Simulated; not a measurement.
This script makes vertical energies of changing the electron count of CH₅ClOSSi, SMILES CO[SiH](S)Cl with the program, Python API.

`ip_ch5clossi.py`
```python
import dft

BASIS_SET = "def2-SVP"
FUNCTIONAL = "b3lyp"


def energy_of(molecule, charge=0, unpaired=0):
    calc = (
        molecule.calculation()
        .basis(gaussian=BASIS_SET)
        .functional(FUNCTIONAL)
    )
    if charge:
        calc = calc.charge(charge)
    if unpaired:
        calc = calc.spin("collinear", total=unpaired)
    report = calc.run(threads=1).report
    if report["published_state_doubts"]:
        print("  doubts:", report["published_state_doubts"])
    return report["free_energy_ev"]

ch5clossi = (
    dft.Crystal.molecule()
    .atom("C", (0.6276, -0.4172, -1.4419))
    .atom("O", (0.7694, 0.3085, -0.2279))
    .atom("Si", (-0.1601, -0.148, 1.074))
    .atom("S", (-1.9437, 0.838, 0.9859))
    .atom("Cl", (0.887, 0.4916, 2.7188))
    .atom("H", (-0.4448, -0.2318, -1.8259))
    .atom("H", (0.8472, -1.4351, -1.355))
    .atom("H", (1.2972, 0.0776, -2.2015))
    .atom("H", (-0.2746, -1.6059, 1.1828))
    .atom("H", (-1.5221, 2.0711, 1.0937))
)

parent = energy_of(ch5clossi, 0, 0)
cation = energy_of(ch5clossi, 1, 1)
print(f"E(N)   = {parent:.5f} eV")
print(f"E(N-1) = {cation:.5f} eV  (1 unpaired)")
print(f"vertical ionisation energy {cation - parent:.3f} eV")
```

What does it cost to change the electron count at this fixed geometry?

At this unrelaxed geometry removing an electron costs 9.69 eV.

The run itself:

```console
$ python ip_ch5clossi.py
E(N)   = -34392.93957 eV
E(N-1) = -34383.24763 eV  (1 unpaired)
vertical ionisation energy 9.692 eV
```

Total energies depend on the basis set; only differences at equal settings carry meaning. The geometry is a force-field or estimated start, not a minimum of this method, and the basis set is short of its limit. All parts are taken at fixed geometry, without zero-point energy. At an unrelaxed start these energies can be a whole eV from those at the minimum, and a small affinity can change sign. b3lyp holds the VWN-RPA fit, as in Gaussian; the form of ORCA and Turbomole is b3lyp5. Hardware and time: 18 s on 1 thread of Arm Neoverse V2 (shared host), peak memory 0.39 GiB.
